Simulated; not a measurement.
# CaSe (rocksalt): the equilibrium volume

Aim: the volume at which the pressure of CaSe (rocksalt) vanishes.

Method: DFT PBE, scalar-relativistic, plane waves, PAW.

**1. The structure to begin with**

Symmetry: Fm-3m, No. 225, cubic system. The conventional cell has a = 5.932 Å, b = 5.932 Å, c = 5.932 Å, α = 90.00°, β = 90.00°, γ = 90.00°. Ca (site symmetry m-3m) has 6 Se at 2.97 Å in its first shell of neighbours. Around Se (site symmetry m-3m) lie 6 Ca at 2.97 Å.

Coordinates:

```xyz
2
Lattice="0.0000 2.9658 2.9658 2.9658 0.0000 2.9658 2.9658 2.9658 0.0000" Properties=species:S:1:pos:R:3 pbc="T T T"
Ca    2.9658    2.9658    2.9658
Se    0.0000    0.0000    0.0000
```

**2. At the starting volume**

input.yaml

```yaml
crystal:
  lattice:
    - [0.0, 2.9658188856, 2.9658188856]
    - [2.9658188856, 0.0, 2.9658188856]
    - [2.9658188856, 2.9658188856, 0.0]
  atoms:
    - { symbol: Ca, position: [0.5, 0.5, 0.5] }
    - { symbol: Se, position: [0.0, 0.0, 0.0] }
basis:
  ecutwfc: 420
  ecutrho_ratio: 4
kpoints:
  mp_grid: { grid: [10, 10, 10] }
hamiltonian:
  xc: pbe
scf:
  occupations: { method: gaussian, width: 0.05 }
output:
  forces: true
  stress: true
  eigenvalues: true
```

The run is started by

```console
$ dft run input.yaml --threads 2 --pin off --max-ram 2662MiB --backend cpu --events-out ev --progress --plain --runs-dir out
```

Standard output, cut to the lines that bear on the results:

```text
Warning: RAYON_NUM_THREADS=2 ignored (pool sized by the plan → 2); use --threads N
[...]
Pseudopotentials: kind: paw
Pseudopotential: Ca, paw, valence charge 10, recommended cutoff 420 eV (normal), Ca.paw
Pseudopotential: Se, paw, valence charge 16, recommended cutoff 420 eV (normal), Se.paw
Functional definition: PBE
[...]
Crystal: 2 atoms, lattice volume = 52.175 Å³
Basis set: ecut = 420 eV, 965 PW (Γ), exchange–correlation on 60×60×60 points (8 copies of the dense FFT grid, shifted against one another)
Bands: 17, of which v1, the nominal top of the filled ones, is band 13 counted from 1 (12 counted from 0)
Symmetry: 48 space group operations
Space group: Fm-3m (ITA 225), of the structure as read, at distance tolerance 3.7e-5 Å
k-points: 47 of 1000
[...]
SCF iter   1: F=—  HF=-7290.001712 eV  |F-HF|=—  |Δ(HF+E_count)|=         —  Δρ=5.50e-4  dr2=1.68e-4  ethr=1.77e-3  ⟨swp⟩=6.9  Hψ=4667  notcnv=0
[...]
SCF iter   6: F=-7290.001678 eV  HF=-7290.001678 eV  |F-HF|=7.76e-9  |Δ(HF+E_count)|=   1.74e-8  Δρ=2.84e-6  dr2=8.61e-9  ethr=1.09e-10  ⟨swp⟩=2.0  Hψ=2908  notcnv=0
[...]
SCF converged after 6 iterations
Free energy (F): -7290.001678 eV
[...]
E sigma→0 (E₀):  -7290.001678 eV
Fermi energy:    8.007749 eV
[...]
--- Forces (eV/Å), atoms counted from 1 ---
  atom   1  Ca     0.00000000    -0.00000000    -0.00000000
  atom   2  Se    -0.00000000     0.00000000     0.00000000
[...]
--- Stress (GPa, compression-positive) ---
        0.656558      -0.000000      -0.000000
        0.000000       0.656558       0.000000
       -0.000000       0.000000       0.656558
  P = ⅓ Tr σ = 0.6566 GPa (6.566 kbar)
--- Band table (eV; the first three rows and the last of 47) ---
  k-point 0: bands = ["-38.8681", "-38.8681", "-38.8628", "-38.8628", "-38.8628", "-32.8053", "-13.7959", "-13.7959", "-13.7959", "-4.7875", "6.9812", "6.9812", "6.9812", "10.2837", "10.6959", "10.6959", "10.6959"]
[...]
```

Wall time 1 s (2 threads of Arm Neoverse V2, shared host); peak memory 0.33 GiB.

Result: volume 26.088 Å³/atom, pressure 0.66 GPa, mesh gap 2.05 eV.

**3. Volume 26.202 Å³/atom**

Edit input.yaml of step 2 so:

```diff
@@ -2,5 +2,5 @@
   lattice:
-    - [0.0, 2.9658188856, 2.9658188856]
-    - [2.9658188856, 0.0, 2.9658188856]
-    - [2.9658188856, 2.9658188856, 0.0]
+    - [0.0, 2.9701397709, 2.9701397709]
+    - [2.9701397709, 0.0, 2.9701397709]
+    - [2.9701397709, 2.9701397709, 0.0]
   atoms:
```

The run is started by

```console
$ dft run input.yaml --threads 2 --pin off --max-ram 2662MiB --backend cpu --events-out ev --progress --plain --runs-dir out
```

Standard output, cut to the lines that bear on the results:

```text
Warning: RAYON_NUM_THREADS=2 ignored (pool sized by the plan → 2); use --threads N
[...]
[... 4 set-up lines as earlier in the session ...]
[...]
Crystal: 2 atoms, lattice volume = 52.404 Å³
Basis set: ecut = 420 eV, 965 PW (Γ), exchange–correlation on 60×60×60 points (8 copies of the dense FFT grid, shifted against one another)
Bands: 17, of which v1, the nominal top of the filled ones, is band 13 counted from 1 (12 counted from 0)
[... 2 set-up lines as earlier in the session ...]
k-points: 47 of 1000
[...]
SCF iter   1: F=—  HF=-7290.002523 eV  |F-HF|=—  |Δ(HF+E_count)|=         —  Δρ=5.49e-4  dr2=1.66e-4  ethr=1.77e-3  ⟨swp⟩=6.8  Hψ=4661  notcnv=0
[...]
SCF iter   6: F=-7290.002457 eV  HF=-7290.002457 eV  |F-HF|=7.92e-9  |Δ(HF+E_count)|=   1.27e-8  Δρ=2.81e-6  dr2=8.78e-9  ethr=1.21e-10  ⟨swp⟩=2.0  Hψ=2937  notcnv=0
[...]
SCF converged after 6 iterations
Free energy (F): -7290.002457 eV
[...]
E sigma→0 (E₀):  -7290.002457 eV
Fermi energy:    7.962922 eV
[...]
--- Forces (eV/Å), atoms counted from 1 ---
  atom   1  Ca     0.00000000    -0.00000000     0.00000000
  atom   2  Se    -0.00000000     0.00000000     0.00000000
[...]
--- Stress (GPa, compression-positive) ---
        0.437850       0.000000      -0.000000
       -0.000000       0.437850      -0.000000
        0.000000      -0.000000       0.437850
  P = ⅓ Tr σ = 0.4379 GPa (4.379 kbar)
--- Band table (eV; the first three rows and the last of 47) ---
  k-point 0: bands = ["-38.9140", "-38.9140", "-38.9088", "-38.9088", "-38.9088", "-32.8686", "-13.8585", "-13.8585", "-13.8585", "-4.8224", "6.9314", "6.9314", "6.9314", "10.2105", "10.6472", "10.6472", "10.6472"]
[...]
```

It took 1 s on 2 threads of Arm Neoverse V2, shared host; peak memory 0.33 GiB.

This gives: volume 26.202 Å³/atom, pressure 0.44 GPa, gap on the mesh 2.06 eV.

**4. Volume 26.439 Å³/atom**

Edit input.yaml of step 3 so:

```diff
@@ -2,5 +2,5 @@
   lattice:
-    - [0.0, 2.9701397709, 2.9701397709]
-    - [2.9701397709, 0.0, 2.9701397709]
-    - [2.9701397709, 2.9701397709, 0.0]
+    - [0.0, 2.9790738834, 2.9790738834]
+    - [2.9790738834, 0.0, 2.9790738834]
+    - [2.9790738834, 2.9790738834, 0.0]
   atoms:
```

The run is started by

```console
$ dft run input.yaml --threads 2 --pin off --max-ram 2662MiB --backend cpu --events-out ev --progress --plain --runs-dir out
```

Standard output, cut to the lines that bear on the results:

```text
Warning: RAYON_NUM_THREADS=2 ignored (pool sized by the plan → 2); use --threads N
[...]
[... 4 set-up lines as earlier in the session ...]
[...]
Crystal: 2 atoms, lattice volume = 52.878 Å³
Basis set: ecut = 420 eV, 1037 PW (Γ), exchange–correlation on 60×60×60 points (8 copies of the dense FFT grid, shifted against one another)
Bands: 17, of which v1, the nominal top of the filled ones, is band 13 counted from 1 (12 counted from 0)
[... 1 set-up line as earlier in the session ...]
Space group: Fm-3m (ITA 225), of the structure as read, at distance tolerance 3.8e-5 Å
k-points: 47 of 1000
[...]
SCF iter   1: F=—  HF=-7290.003196 eV  |F-HF|=—  |Δ(HF+E_count)|=         —  Δρ=5.63e-4  dr2=1.81e-4  ethr=1.77e-3  ⟨swp⟩=6.8  Hψ=4634  notcnv=0
[...]
SCF iter   6: F=-7290.003097 eV  HF=-7290.003097 eV  |F-HF|=8.78e-9  |Δ(HF+E_count)|=   2.64e-8  Δρ=3.03e-6  dr2=9.34e-9  ethr=1.22e-10  ⟨swp⟩=2.0  Hψ=2942  notcnv=0
[...]
SCF converged after 6 iterations
Free energy (F): -7290.003097 eV
[...]
E sigma→0 (E₀):  -7290.003097 eV
Fermi energy:    7.871003 eV
[...]
--- Forces (eV/Å), atoms counted from 1 ---
  atom   1  Ca     0.00000000    -0.00000000    -0.00000000
  atom   2  Se    -0.00000000     0.00000000     0.00000000
[...]
--- Stress (GPa, compression-positive) ---
       -0.001292       0.000000      -0.000000
       -0.000000      -0.001292      -0.000000
       -0.000000       0.000000      -0.001292
  P = ⅓ Tr σ = -0.0013 GPa (-0.013 kbar)
--- Band table (eV; the first three rows and the last of 47) ---
  k-point 0: bands = ["-39.0083", "-39.0083", "-39.0031", "-39.0031", "-39.0031", "-32.9989", "-13.9870", "-13.9870", "-13.9870", "-4.8940", "6.8293", "6.8293", "6.8293", "10.0608", "10.5471", "10.5471", "10.5471"]
[...]
```

It took 1 s on 2 threads of Arm Neoverse V2, shared host; peak memory 0.33 GiB.

Read off: volume 26.439 Å³/atom, pressure 0.00 GPa, gap on the mesh 2.08 eV.

**5. The way to zero pressure**

```csv
step,level,mesh,relaxed,volume (Å³/atom),pressure (GPa)
2,PBE,10×10×10,nothing,26.088,0.66
3,PBE,10×10×10,nothing,26.202,0.44
4,PBE,10×10×10,nothing,26.439,0.00
```

The cell before and after:

| cell as typed | before | after | change |
| --- | --- | --- | --- |
| a (Å) | 4.194 | 4.213 | +0.4 % |
| b (Å) | 4.194 | 4.213 | +0.4 % |
| c (Å) | 4.194 | 4.213 | +0.4 % |
| volume (Å³/atom) | 26.088 | 26.439 | +1.3 % |
| shortest distance (Å) | 2.966 | 2.979 | +0.4 % |
| space group | Fm-3m | Fm-3m | same |

**6. Results**

| quantity | value |
| --- | --- |
| volume | 26.439 Å³/atom |
| pressure | 0.00 GPa |
| conventional cell | a = 5.958 Å, b = 5.958 Å, c = 5.958 Å, α = 90.00°, β = 90.00°, γ = 90.00° |
| gap on the mesh | 2.08 eV |

What this shows: Over the 3 runs shown the cell moved from 26.09 to 26.44 Å³/atom, a change of +1.3 %, where the pressure is zero within 0.01 GPa.

The gaps are Kohn-Sham values of a semilocal functional, not quasiparticle or optical gaps. Such gaps usually fall short of the measured ones.
